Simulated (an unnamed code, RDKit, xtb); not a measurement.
# Isomers of C2H7FN2Si2, a sample narrowed down

Which of a sample of isomers of C2H7FN2Si2 is the most stable in the gas at 298.15 K, and what are its properties? The sample is small against all isomers, and the most stable one of this formula need not be in it.

The funnel: GFN2-xTB relaxations, single points with a density functional, relaxations at PBE-D3(BJ)/def2-SVP, harmonic vibrations (at GFN2-xTB), and a last energy at a higher level. All values are calculated.

1 further run of the same task is left out (set aside as unsound or not needed).

## (1) Candidates

Isomers were taken from a list of plausible structures; this is a sample, not all of them. That gives 4 candidates.

```csv
label,SMILES,spin
c013,C=CN1[SiH2]N[Si@@H]1F,singlet
c300,N#C[Si@H](N)[SiH2]CF,singlet
c702,N#C[Si@H](CF)[SiH2]N,singlet
c882,C#C[SiH2]N[Si@H](N)F,singlet
```

Candidates are built by distance geometry, with a force field where one applies, in up to four conformers (letters a to d).

## (2) Cheap relaxation of all starts

All 15 starts are relaxed the same way. One of them, c013b (taken from a list of plausible isomers, embedded by distance geometry and MMFF94), in full:

Input file start.xyz:

```xyz
14
c013b
C     -1.758369    -1.277625    -1.770965
C     -1.650559    -0.204181    -0.968097
F     -0.485952     1.043292     2.236798
N     -0.492706     0.288048    -0.405207
N      1.408253     1.366499     0.311828
Si     1.067947    -0.249306    -0.128412
Si    -0.236409     1.512025     0.668928
H     -2.730699    -1.543781    -2.201518
H     -0.949230    -1.913593    -2.068987
H     -2.510295     0.347641    -0.825077
H      1.726475    -0.506042    -1.421954
H      1.224133    -1.164789     0.953115
H      1.548011     1.881486    -0.578174
H     -0.810356     2.827823     0.298773
```

Command:

```bash
$ xtb start.xyz --gfn 2 --opt
```

Log (excerpt; [...] marks lines left out):

```text
* xtb version 6.7.1
[...]
          :  # basis functions                  47          :
[...]
          :  # electrons                        40          :
[...]
          :  Hamiltonian                  GFN2-xTB          :
[...]
          :  net charge                          0          :
          :  unpaired electrons                  0          :
[...]
   *** convergence criteria satisfied after 14 iterations ***
[...]
   *** GEOMETRY OPTIMIZATION CONVERGED AFTER 25 ITERATIONS ***
[...]
   *** convergence criteria satisfied after 3 iterations ***
[...]
         ::                     SUMMARY                     ::
         :::::::::::::::::::::::::::::::::::::::::::::::::::::
         :: total energy             -22.002124274531 Eh    ::
         :: gradient norm              0.000520346914 Eh/a0 ::
         :: HOMO-LUMO gap              3.601558367931 eV    ::
         ::.................................................::
         :: SCC energy               -22.245587928357 Eh    ::
         :: -> isotropic ES            0.067995874420 Eh    ::
         :: -> anisotropic ES          0.005219154841 Eh    ::
         :: -> anisotropic XC          0.003205317203 Eh    ::
         :: -> dispersion             -0.011340095043 Eh    ::
         :: repulsion energy           0.243463653826 Eh    ::
         :: add. restraining           0.000000000000 Eh    ::
         :: total charge               0.000000000000 e     ::
         :::::::::::::::::::::::::::::::::::::::::::::::::::::
[...]
        20        2.0000           -0.3486380              -9.4869 (HOMO)
        21                         -0.2162831              -5.8854 (LUMO)
[...]
     #   Z          covCN         q      C6AA      α(0)
     1   6          2.840    -0.143    31.652     9.220
     2   6          2.849     0.032    27.280     8.560
     3   9          0.705    -0.264    11.929     4.078
     4   7          2.563    -0.351    29.065     8.007
     5   7          2.509    -0.448    31.808     8.376
     6  14          4.223     0.549    95.484    18.684
     7  14          4.015     0.620    93.826    18.523
     8   1          0.926     0.032     2.553     2.499
     9   1          0.926     0.018     2.759     2.597
    10   1          0.925     0.014     2.831     2.631
    11   1          0.920    -0.077     4.830     3.437
    12   1          0.920    -0.065     4.489     3.314
    13   1          0.861     0.141     1.467     1.897
    14   1          0.923    -0.057     4.270     3.232
[...]
     #   Z sym  total        # sym  WBO       # sym  WBO       # sym  WBO
 ---------------------------------------------------------------------------
     1   6      3.973 --     2      1.838     8      0.978     9      0.977
                             4      0.104
     2   6      3.974 --     1      1.838     4      1.183    10      0.965
     3   9      1.198 --     7      1.074
     4   7      3.417 --     2      1.183     7      0.972     6      0.934
                             1      0.104
     5   7      3.280 --     7      1.065     6      1.020    13      0.971
     6  14      3.730 --     5      1.020     4      0.934    12      0.876
                            11      0.875
     7  14      3.991 --     3      1.074     5      1.065     4      0.972
                            14      0.867
     8   1      0.998 --     1      0.978
     9   1      1.000 --     1      0.977
[...]
molecular dipole:
                 x           y           z       tot (Debye)
 q only:        0.853       0.242      -0.400
   full:        0.755       0.331      -0.395       2.323
molecular quadrupole (traceless):
[...]
          | TOTAL ENERGY              -22.002124274531 Eh   |
          | GRADIENT NORM               0.000520346914 Eh/α |
          | HOMO-LUMO GAP               3.601558367931 eV   |
           -------------------------------------------------
[...]
```

## (3) The minima found

15 of the 15 relaxations converged; 1 ended on a minimum already found. 14 distinct structures remain:

```csv
label,start,SMILES after,spin,energy (kcal/mol)
c013b,drawn,[CH2][CH][N]1[SiH2][NH][SiH]1[F] ‡,singlet,0.0
c013a,drawn,[CH2][CH][N]1[SiH2][NH][SiH]1[F] ‡,singlet,0.1
c882c,drawn,C#C[SiH2]N[Si@H](N)F,singlet,39.6
c882a,drawn,C#C[SiH2]N[Si@H](N)F,singlet,40.2
c882b,drawn,C#C[SiH2]N[Si@H](N)F,singlet,40.5
c882d,drawn,C#C[SiH2]N[Si@H](N)F,singlet,40.9
c702a,drawn,N#C[Si@H](CF)[SiH2]N,singlet,107.4
c702b,drawn,N#C[Si@H](CF)[SiH2]N,singlet,108.2
c300a,drawn,N#C[Si@H](N)[SiH2]CF,singlet,108.2
c702c,drawn,N#C[Si@H](CF)[SiH2]N,singlet,108.8
c300c,drawn,N#C[Si@H](N)[SiH2]CF,singlet,108.8
c300b,drawn,N#C[Si@H](N)[SiH2]CF,singlet,109.0
c300d,drawn,N#C[Si@H](N)[SiH2]CF,singlet,109.2
c702d,drawn,N#C[Si@H](CF)[SiH2]N,singlet,109.2
```

‡ marks the bonded skeleton alone, with all bonds drawn single: no Lewis structure was assigned that passes a check against the bond lengths.

## (4) Second filter: single points

A choice of the minima (the low ones first, few conformers of a pattern, up to a cap) and the lowest that fell apart get a single point at r2SCAN-D4/def2-SVP on the tight-binding geometry, and one at HF/STO-3G for comparison. The lowest singlets are also tried as triplets at the same geometry (label ending in t). The first, c013b:

Input file input.yaml:

```yaml
crystal:
  periodic: [false, false, false]
  atoms:
    - symbol: C
      position_ang: [-1.789610, -1.399863, -1.636629]
    - symbol: C
      position_ang: [-1.738546, -0.300445, -0.894818]
    - symbol: F
      position_ang: [-0.925524, 1.672956, 2.007290]
    - symbol: N
      position_ang: [-0.592919, 0.252584, -0.386968]
    - symbol: N
      position_ang: [1.347915, 1.195043, 0.462175]
    - symbol: Si
      position_ang: [1.093515, -0.234434, -0.507555]
    - symbol: Si
      position_ang: [-0.299760, 1.704004, 0.527201]
    - symbol: H
      position_ang: [-2.722761, -1.788562, -1.997952]
    - symbol: H
      position_ang: [-0.893218, -1.936811, -1.894558]
    - symbol: H
      position_ang: [-2.644060, 0.236811, -0.637754]
    - symbol: H
      position_ang: [1.625717, -0.118846, -1.860874]
    - symbol: H
      position_ang: [1.403338, -1.481913, 0.180143]
    - symbol: H
      position_ang: [2.187174, 1.637947, 0.783496]
    - symbol: H
      position_ang: [-0.701017, 2.969028, -0.042146]
basis:
  gaussian: {orbitals: def2-SVP}
hamiltonian: {xc: r2scan, dispersion: d4}
scf: {lower_state_search: off}
```

Command:

```bash
$ dft run input.yaml --threads 4 --pin off --max-ram 7830MiB --events-out events.jsonl --progress --plain --runs-dir runs
```

Log (excerpt; [...] marks lines left out):

```text
Warning: RAYON_NUM_THREADS=4 ignored (pool sized by the plan → 4); use --threads N
Functional definition: r2SCAN
  name "r2SCAN"
[...]
1606 factors; their error is unknown
[...]
mean field -23626.89052203 eV, -868.2722118029 hartree, gradient 4.4e-6 eV, S^2 0.000000; 0 other end points of the search recorded, 0 dependent functions left out
reference -23626.89053366 eV, -868.2722122304 hartree; 35, 35 occupied and 106, 106 virtual orbitals, 1606 factors
Total energy: -23626.99287683 eV, -868.2759732724 hartree
Checks for a lower state left out: stability, starts, cluster_reference, orbital_swaps, neighbouring_geometries, increment
```

Run time: 2.3 s. Hardware: 4 threads of Arm Neoverse V1, shared host; peak memory 0.19 GiB.

Relative energies in kcal/mol, each column from its lowest structure that stays in one piece:

```csv
label,SMILES,spin,GFN2-xTB,HF/STO-3G,r2SCAN-D4/def2-SVP
c013b,[CH2][CH][N]1[SiH2][NH][SiH]1[F] ‡,singlet,0.0,0.0,0.0
c013a,[CH2][CH][N]1[SiH2][NH][SiH]1[F] ‡,singlet,0.1,0.1,0.6
c882a,C#C[SiH2]N[Si@H](N)F,singlet,40.2,27.2,26.1
c882c,C#C[SiH2]N[Si@H](N)F,singlet,39.6,28.0,27.1
c013bt,[CH2][CH][N]1[SiH2][NH][SiH]1[F] ‡,triplet,–,–,91.7
c882at,C#C[SiH2]N[Si@H](N)F,triplet,–,–,144.9
```

‡ marks the bonded skeleton alone, with all bonds drawn single: no Lewis structure was assigned that passes a check against the bond lengths.

## (5) Relaxing the best candidates

3 candidates are relaxed at PBE-D3(BJ)/def2-SVP (chosen among the lowest in one piece, one conformer a pattern, with other spins of them). The first, c013b:

Input file input.yaml:

```yaml
crystal:
  periodic: [false, false, false]
  atoms:
    - {symbol: C, position_ang: [-1.789610, -1.399863, -1.636629]}
    - {symbol: C, position_ang: [-1.738546, -0.300445, -0.894818]}
    - {symbol: F, position_ang: [-0.925524, 1.672956, 2.007290]}
    - {symbol: "N", position_ang: [-0.592919, 0.252584, -0.386968]}
    - {symbol: "N", position_ang: [1.347915, 1.195043, 0.462175]}
    - {symbol: Si, position_ang: [1.093515, -0.234434, -0.507555]}
    - {symbol: Si, position_ang: [-0.299760, 1.704004, 0.527201]}
    - {symbol: H, position_ang: [-2.722761, -1.788562, -1.997952]}
    - {symbol: H, position_ang: [-0.893218, -1.936811, -1.894558]}
    - {symbol: H, position_ang: [-2.644060, 0.236811, -0.637754]}
    - {symbol: H, position_ang: [1.625717, -0.118846, -1.860874]}
    - {symbol: H, position_ang: [1.403338, -1.481913, 0.180143]}
    - {symbol: H, position_ang: [2.187174, 1.637947, 0.783496]}
    - {symbol: H, position_ang: [-0.701017, 2.969028, -0.042146]}
basis:
  gaussian:
    orbitals: def2-SVP
hamiltonian:
  xc: pbe
  dispersion: d3bj
scf:
  lower_state_search: "off"
relax:
  f_tol: 0.006
```

Command:

```bash
$ dft run input.yaml --threads 4 --pin off --max-ram 7830MiB --events-out events.jsonl --progress --plain --runs-dir runs
```

Log (excerpt; [...] marks lines left out):

```text
Warning: RAYON_NUM_THREADS=4 ignored (pool sized by the plan → 4); use --threads N
[...]
Functional definition: PBE
  name "PBE"
[...]
1606 factors; their error is unknown
[...]
mean field -23614.96871344 eV, -867.8340934182 hartree, gradient 6.1e-6 eV, S^2 0.000000; 0 other end points of the search recorded, 0 dependent functions left out
[...]
reference -23614.96875363 eV, -867.8340948950 hartree; 35, 35 occupied and 106, 106 virtual orbitals, 1606 factors
relax step   1: F+E_penalty+E_count = -23615.36005974 eV  Δ(F+E_penalty+E_count) = +0.000e0 eV  max|allowed force component| = 1.052e0 eV/Å  Δτ_max = 0.0000 Å  (21 SCF iters, accepted)
[...]
relax step   3: F+E_penalty+E_count = -23615.62393258 eV  Δ(F+E_penalty+E_count) = -1.655e-2 eV  max|allowed force component| = 1.768e-1 eV/Å  Δτ_max = 0.0239 Å  (22 SCF iters, accepted)
[...]
Atom 5 at     1.108190    -0.191265    -0.480591 Å, force    -0.000429    -0.000217    -0.000477 eV/Å
Atom 6 at    -0.276248     1.703125     0.553967 Å, force     0.000489    -0.000129    -0.000745 eV/Å
Atom 7 at    -2.793632    -1.805185    -2.040397 Å, force    -0.000018    -0.000085     0.000245 eV/Å
Atom 8 at    -0.925732    -2.014054    -1.929301 Å, force     0.000037    -0.000234     0.000110 eV/Å
Atom 9 at    -2.701212     0.229661    -0.682894 Å, force    -0.000129     0.000063    -0.000570 eV/Å
Atom 10 at     1.663602    -0.193980    -1.877934 Å, force     0.000312     0.000281     0.000115 eV/Å
Atom 11 at     1.468015    -1.492344     0.183563 Å, force     0.000024     0.000179    -0.000064 eV/Å
Atom 12 at     2.251441     1.688352     0.837116 Å, force     0.000071     0.000005    -0.000054 eV/Å
Atom 13 at    -0.728410     3.008958    -0.012445 Å, force     0.000067    -0.000210     0.000091 eV/Å
Dipole moment:     0.373891     0.163949    -0.082788 e Å
Checks for a lower state left out: stability, starts, cluster_reference, orbital_swaps, neighbouring_geometries, increment
```

It took 17 s on 4 threads of Arm Neoverse V1, shared host; peak memory 0.19 GiB.

Energy change by step (eV): 0.0000, -0.2473, -0.2639, -0.2647, -0.2635, -0.2659, -0.2661, -0.2661, -0.2662, -0.2662, -0.2662.

After the run. Bond lengths: C1–C2 1.351 Å, C2–N4 1.391 Å, N4–Si6 1.785 Å, N5–Si6 1.763 Å, F3–Si7 1.637 Å, N4–Si7 1.758 Å, N5–Si7 1.738 Å, C1–H8 1.098 Å, C1–H9 1.103 Å, C2–H10 1.105 Å, Si6–H11 1.504 Å, Si6–H12 1.504 Å, N5–H13 1.017 Å, Si7–H14 1.493 Å. Some angles: C1–C2–N4 126.2°, C2–N4–Si6 132.6°, C2–N4–Si7 134.7°, Si6–N4–Si7 92.7°, N4–Si6–N5 85.8°, Si6–N5–Si7 94.2°, F3–Si7–N4 114.5°, F3–Si7–N5 115.0°, N4–Si7–N5 87.4°, C1–C2–H10 119.3°.

## (6) After refinement

```csv
label,spin,r2SCAN-D4/def2-SVP (kcal/mol),"PBE-D3(BJ)/def2-SVP, relaxed (kcal/mol)",time
c013b,singlet,0.0,0.0,17 s
c882a,singlet,26.1,28.9,25 s
c013bt,triplet,91.7,62.9,97 s
```

c013b: Bond lengths: C1–C2 1.351 Å, C2–N4 1.391 Å, N4–Si6 1.785 Å, N5–Si6 1.763 Å, F3–Si7 1.637 Å, N4–Si7 1.758 Å, N5–Si7 1.738 Å, C1–H8 1.098 Å, C1–H9 1.103 Å, C2–H10 1.105 Å, Si6–H11 1.504 Å, Si6–H12 1.504 Å, N5–H13 1.017 Å, Si7–H14 1.493 Å. Some angles: C1–C2–N4 126.2°, C2–N4–Si6 132.6°, C2–N4–Si7 134.7°, Si6–N4–Si7 92.7°, N4–Si6–N5 85.8°, Si6–N5–Si7 94.2°, F3–Si7–N4 114.5°, F3–Si7–N5 115.0°, N4–Si7–N5 87.4°, C1–C2–H10 119.3°.

c882a: Bond lengths: C1–C2 1.229 Å, C2–Si6 1.844 Å, N4–Si6 1.756 Å, F3–Si7 1.653 Å, N4–Si7 1.733 Å, N5–Si7 1.717 Å, C1–H8 1.082 Å, Si6–H9 1.504 Å, Si6–H10 1.501 Å, N4–H11 1.024 Å, Si7–H12 1.495 Å, N5–H13 1.022 Å, N5–H14 1.022 Å. Some angles: C1–C2–Si6 179.5°, C2–Si6–N4 107.0°, Si6–N4–Si7 125.7°, F3–Si7–N4 101.3°, F3–Si7–N5 116.4°, N4–Si7–N5 109.4°, C2–C1–H8 179.7°, C2–Si6–H9 107.6°, C2–Si6–H10 109.3°, N4–Si6–H9 113.3°.

c013bt: Bond lengths: C1–C2 1.457 Å, C2–N4 1.395 Å, N4–Si6 1.785 Å, N5–Si6 1.766 Å, F3–Si7 1.639 Å, N4–Si7 1.761 Å, N5–Si7 1.739 Å, C1–H8 1.109 Å, C1–H9 1.110 Å, C2–H10 1.105 Å, Si6–H11 1.504 Å, Si6–H12 1.506 Å, N5–H13 1.017 Å, Si7–H14 1.494 Å. Some angles: C1–C2–N4 120.7°, C2–N4–Si6 131.1°, C2–N4–Si7 136.0°, Si6–N4–Si7 92.7°, N4–Si6–N5 85.8°, Si6–N5–Si7 94.1°, F3–Si7–N4 114.7°, F3–Si7–N5 114.9°, N4–Si7–N5 87.4°, C1–C2–H10 121.7°.

## (7) Vibrations and thermal terms

The lowest few in one piece go on as finalists. In this search the thermal terms come from GFN2-xTB at its own nearest minimum. The first, c013b:

Input file start.xyz:

```xyz
14
c013b
C     -1.828274    -1.436307    -1.669509
C     -1.768324    -0.313729    -0.919443
F     -0.905985     1.696760     2.065206
N     -0.617769     0.255621    -0.384023
N      1.404583     1.271887     0.457736
Si     1.108190    -0.191265    -0.480591
Si    -0.276248     1.703125     0.553967
H     -2.793632    -1.805185    -2.040397
H     -0.925732    -2.014054    -1.929301
H     -2.701212     0.229661    -0.682894
H      1.663602    -0.193980    -1.877934
H      1.468015    -1.492344     0.183563
H      2.251441     1.688352     0.837116
H     -0.728410     3.008958    -0.012445
```

Command:

```bash
$ xtb start.xyz --gfn 2 --ohess tight
```

Log (excerpt; [...] marks lines left out):

```text
* xtb version 6.7.1
[...]
          :  # basis functions                  47          :
[...]
          :  # electrons                        40          :
[...]
          :  Hamiltonian                  GFN2-xTB          :
[...]
          :  net charge                          0          :
          :  unpaired electrons                  0          :
[...]
   *** convergence criteria satisfied after 14 iterations ***
[...]
   *** GEOMETRY OPTIMIZATION CONVERGED AFTER 10 ITERATIONS ***
[...]
   *** convergence criteria satisfied after 3 iterations ***
[...]
         ::                     SUMMARY                     ::
         :::::::::::::::::::::::::::::::::::::::::::::::::::::
         :: total energy             -22.002127452074 Eh    ::
         :: gradient norm              0.000183496051 Eh/a0 ::
         :: HOMO-LUMO gap              3.598574589020 eV    ::
         ::.................................................::
         :: SCC energy               -22.245619535361 Eh    ::
         :: -> isotropic ES            0.067998562349 Eh    ::
         :: -> anisotropic ES          0.005232185798 Eh    ::
         :: -> anisotropic XC          0.003223289480 Eh    ::
         :: -> dispersion             -0.011340715047 Eh    ::
         :: repulsion energy           0.243492083287 Eh    ::
         :: add. restraining           0.000000000000 Eh    ::
         :: total charge               0.000000000000 e     ::
         :::::::::::::::::::::::::::::::::::::::::::::::::::::
[...]
        20        2.0000           -0.3485734              -9.4852 (HOMO)
        21                         -0.2163285              -5.8866 (LUMO)
[...]
molecular dipole:
                 x           y           z       tot (Debye)
 q only:        0.852       0.240      -0.395
   full:        0.752       0.325      -0.382       2.299
molecular quadrupole (traceless):
[...]
          | TOTAL ENERGY              -22.002127452106 Eh   |
          | TOTAL ENTHALPY            -21.900953769532 Eh   |
          | TOTAL FREE ENERGY         -21.945152993548 Eh   |
          | GRADIENT NORM               0.000183696497 Eh/α |
[...]
```

## (8) Zero-point energy and free-energy terms

As xtb prints them, at 298.15 K, with its own treatment of low modes:

```csv
label,SMILES,spin,lowest mode (cm⁻¹),zero-point (kcal/mol),G − E (kcal/mol)
c013b,[CH2][CH][N]1[SiH2][NH][SiH]1[F] ‡,singlet,90,57.1,35.8
c882a,C#C[SiH2]N[Si@H](N)F,singlet,22,54.7,31.6
c013bt,[CH2][CH][N]1[SiH2][NH][SiH]1[F] ‡,triplet,69,53.4,31.5
```

‡ marks the bonded skeleton alone, with all bonds drawn single: no Lewis structure was assigned that passes a check against the bond lengths.

## (9) The final energy

Single points at CCSD(T)/def2-SVP + MP2/def2-TZVPP - MP2/def2-SVP on the refined geometries decide the order.

c013b, CCSD(T)/def2-SVP:

Input file input.yaml:

```yaml
crystal:
  periodic: [false, false, false]
  atoms:
    - symbol: C
      position_ang: [-1.828274, -1.436307, -1.669509]
    - symbol: C
      position_ang: [-1.768324, -0.313729, -0.919443]
    - symbol: F
      position_ang: [-0.905985, 1.696760, 2.065206]
    - symbol: "N"
      position_ang: [-0.617769, 0.255621, -0.384023]
    - symbol: "N"
      position_ang: [1.404583, 1.271887, 0.457736]
    - symbol: Si
      position_ang: [1.108190, -0.191265, -0.480591]
    - symbol: Si
      position_ang: [-0.276248, 1.703125, 0.553967]
    - symbol: H
      position_ang: [-2.793632, -1.805185, -2.040397]
    - symbol: H
      position_ang: [-0.925732, -2.014054, -1.929301]
    - symbol: H
      position_ang: [-2.701212, 0.229661, -0.682894]
    - symbol: H
      position_ang: [1.663602, -0.193980, -1.877934]
    - symbol: H
      position_ang: [1.468015, -1.492344, 0.183563]
    - symbol: H
      position_ang: [2.251441, 1.688352, 0.837116]
    - symbol: H
      position_ang: [-0.728410, 3.008958, -0.012445]
basis:
  gaussian:
    orbitals: def2-SVP
total_charge: 0
correlation:
  method: ccsd_t
  frozen_orbitals: {"N": 1, Si: 5, H: 0, C: 1, F: 1}
```

Command:

```bash
$ dft run input.yaml --threads 4 --pin off --max-ram 7830MiB --events-out events.jsonl --progress --plain --runs-dir runs
```

Log (excerpt; [...] marks lines left out):

```text
Warning: RAYON_NUM_THREADS=4 ignored (pool sized by the plan → 4); use --threads N
Functional definition: HF
  name "HF"
[...]
1398 factors; integrals over basis functions are off by at most 1.1e-3 eV
[...]
mean field -23558.05682130 eV, -865.7426199585 hartree, gradient 1.4e-6 eV, S^2 0.000000; 0 other end points of the search recorded, 0 dependent functions left out
15 core orbitals not correlated: weight in the atoms' cores, before any rotation towards them, 1.000 or more for the frozen orbitals, at most 0.000 for the correlated occupied ones
reference -23558.05682130 eV, -865.7426199585 hartree; 20, 20 occupied and 106, 106 virtual orbitals, 1398 factors
second order -26.21472913 eV of doubles, -0.00000000 eV of singles
cycle   1  -26.85729537 eV  change   -6.4e-1 eV  update   1.2e-1
[...]
cycle   9  -27.75114325 eV  change   -2.1e-5 eV  update   3.9e-5
perturbative correction -0.83865471 eV, -0.0308199920 hartree
Total energy: -23586.64661926 eV, -866.7932756545 hartree
```

Run time: 29 s. Hardware: 4 threads of Arm Neoverse V1, shared host; peak memory 1.1 GiB.

[end of part 1 of 2]
